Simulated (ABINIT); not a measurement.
A calculation with ABINIT 10.8.3 (patched build) of ZrS2 (native input, structure from a POSCAR):

Contents of run.abi:

```
# Pseudopotentials
pp_dirpath "./"
pseudos "Zr.GGA_PBE-JTH.xml, S.GGA_PBE-JTH.xml"

# Structure
structure "poscar:POSCAR"
natom 3

# Plane-wave basis
ecut 20.0
pawecutdg 40.0
pawxcdev 0

# k points
kptopt 1
ngkpt 8 8 4
nshiftk 1
shiftk 0.0 0.0 0.0

# Exchange and correlation
ixc 11

# Bands and occupations
nband 16
occopt 3
tsmear 0.00183747

# SCF cycle
nstep 100
tolvrs 1.0e-9

# Output
iomode 3
prtwf 0
prtden 0
prteig 0
prtebands 0
```

Contents of POSCAR:

```
ZrS2
1.0
    3.6464900000      0.0000000000      0.0000000000
   -1.8232500000      3.1579600000      0.0000000000
    0.0000000000      0.0000000000      6.6815000000
Zr S
1 2
Direct
    0.0000000000      0.0000000000      0.5000000000  Zr
    0.0000000000      0.0000000000      0.1509900000  S
    0.0000000000      0.0000000000      0.8490100000  S
```

Potentials or basis: JTH PAW PBE v2.0.

The run is started by

```bash
$ abinit run.abi > log 2>&1
```

The cell was built by a generator and needn't be a form met in nature.

Question: Write the same calculation in another form: ASE script, Cartesian positions.

Answer: As run:

The input run.py:

```python
import json, os
import numpy as np
from ase.units import GPa
from ase.calculators.abinit import Abinit, AbinitProfile
from ase.io import read

atoms = read('ZrS2.xyz')

profile = AbinitProfile(command='abinit', pp_paths=[os.path.abspath('pseudos')])
params = dict(
    pps='pawxml', xc='PBE',
    ecut=544.2277,
    pawecutdg=1088.4554,
    pawxcdev=0,
    kptopt=1,
    ngkpt=[8, 8, 4],
    nshiftk=1,
    shiftk=[0.0, 0.0, 0.0],
    ixc=11,
    nband=16,
    occopt=3,
    tsmear=0.05,
    nstep=100,
    tolvrs=1e-09,
    prtwf=0,
    prtden=0,
)

atoms.calc = Abinit(profile=profile, directory='run', **params)
energy = atoms.get_potential_energy()
forces = atoms.get_forces()
stress = atoms.get_stress()
print(f'energy {energy:.6f} eV')
print('forces (eV/A)')
print(np.round(forces, 5))
print('stress (GPa, Voigt, tension positive)', np.round(stress / GPa, 4))
json.dump(dict(energy=energy, forces=forces.tolist(), stress=stress.tolist(), cell=atoms.cell.tolist(), frac=atoms.get_scaled_positions(wrap=False).tolist()), open('results.json', 'w'))
```

File ZrS2.xyz:

```xyz
3
Lattice="3.6464900000 0.0000000000 0.0000000000 -1.8232500000 3.1579600000 0.0000000000 0.0000000000 0.0000000000 6.6815000000" Properties=species:S:1:pos:R:3 pbc="T T T"
Zr     0.0000000000      0.0000000000      3.3407500000
S      0.0000000000      0.0000000000      1.0088396850
S      0.0000000000      0.0000000000      5.6726603150
```

Potentials or basis: JTH PAW PBE v2.0.

The run is started by

```sh
$ python run.py
```

Both were run:

|  | native input, structure from a POSCAR | ASE script, Cartesian positions |
| --- | --- | --- |
| Pressure | 0.3 GPa | 0.3 GPa |
| Largest force | 0.269 eV/Å | 0.269 eV/Å |
| Band gap on the k mesh | none (metal or under the smearing width) | none (metal or under the smearing width) |
| Valence electrons inside the program's atomic spheres | Zr 9.03; S 3.60 | Zr 9.03; S 3.60 |

Keys that steer only the numerical path or the files written may differ.

Timing: of two timed runs behind this (PBE single point; inputs of 3 atoms), the shorter took 41 s of wall time and the longer 47 s, on one thread of Arm Neoverse V1. The hosts were shared, so the times are rough.
